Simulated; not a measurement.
# Be3Sb: the cost of one run

Program: an electronic-structure code. Level of theory: DFT PBEsol, scalar-relativistic, plane waves, PAW. These are calculated values, not measurements.

### Step 1. Starting point

Symmetry: Pmm2, No. 25, orthorhombic system. Conventional cell: a = 3.285 Å, b = 5.219 Å, c = 5.524 Å, α = 90.00°, β = 90.00°, γ = 90.00°. Around Mg (site symmetry mm2) lie 8 Mg at 3.19 to 3.28 Å and 4 Sb at 3.20 to 3.22 Å. Around Mg (site symmetry mm2) lie 8 Mg at 3.19 to 3.28 Å and 4 Sb at 3.22 Å. Around Mg (site symmetry mm2) lie 2 Sb at 3.20 Å and 10 Mg at 3.20 to 3.28 Å. Sb (site symmetry mm2) has 10 Mg at 3.20 to 3.22 Å and 2 Sb at 3.28 Å as nearest neighbours.

As a file:

```cif
data_structure
_symmetry_space_group_name_H-M 'Pmm2'
_symmetry_Int_Tables_number 25
_cell_length_a 3.2845
_cell_length_b 5.2185
_cell_length_c 5.5241
_cell_angle_alpha 90.000
_cell_angle_beta 90.000
_cell_angle_gamma 90.000
_cell_volume 94.69
loop_
_atom_site_label
_atom_site_type_symbol
_atom_site_symmetry_multiplicity
_atom_site_Wyckoff_symbol
_atom_site_fract_x
_atom_site_fract_y
_atom_site_fract_z
_atom_site_occupancy
Mg1 Mg 1 b 0.00000 0.50000 0.66754 1
Mg2 Mg 1 a 0.00000 0.00000 0.33494 1
Mg3 Mg 1 c 0.50000 0.00000 0.83179 1
Sb1 Sb 1 d 0.50000 0.50000 0.16573 1
```

The structure comes from the Materials Project (structure only).

### Step 2. One element swapped, cell strained: Mg → Be, first probe

Against the listed cell: Be takes all sites of Mg, and lengths are scaled by 0.856 as a first guess of the size; strain xx, yy, zz, yz, xz, xy = +4.0, +4.0, +4.0, +0.0, +0.0, +0.0 %.

Input file input.yaml:

```yaml
crystal:
  lattice:
    - [2.9229603518, 0.0, 0.0]
    - [0.0, 4.6440742412, 0.0]
    - [0.0, 0.0, 4.9159870498]
  atoms:
    - { symbol: Be, position: [0.0, 0.0, 0.667539] }
    - { symbol: Be, position: [0.0, 0.5, 0.334942] }
    - { symbol: Be, position: [0.5, 0.5, 0.831793] }
    - { symbol: Sb, position: [0.5, 0.0, 0.165726] }
basis:
  ecutwfc: 420
kpoints:
  mp_grid: { grid: [6, 4, 4] }
hamiltonian:
  xc: pbesol
scf:
  occupations: { method: gaussian, width: 0.1 }
output:
  forces: true
  stress: true
  eigenvalues: true
```

The run is started by

```bash
dft run input.yaml --threads 1 --pin off --max-ram 1331MiB --backend cpu --events-out ev --progress --plain --runs-dir out
```

**Question.** How long does this run take on 1 thread of an x86-64 CPU, shared host, and how much memory does it need?

About 3.4 s, with a peak of 0.4 GiB.
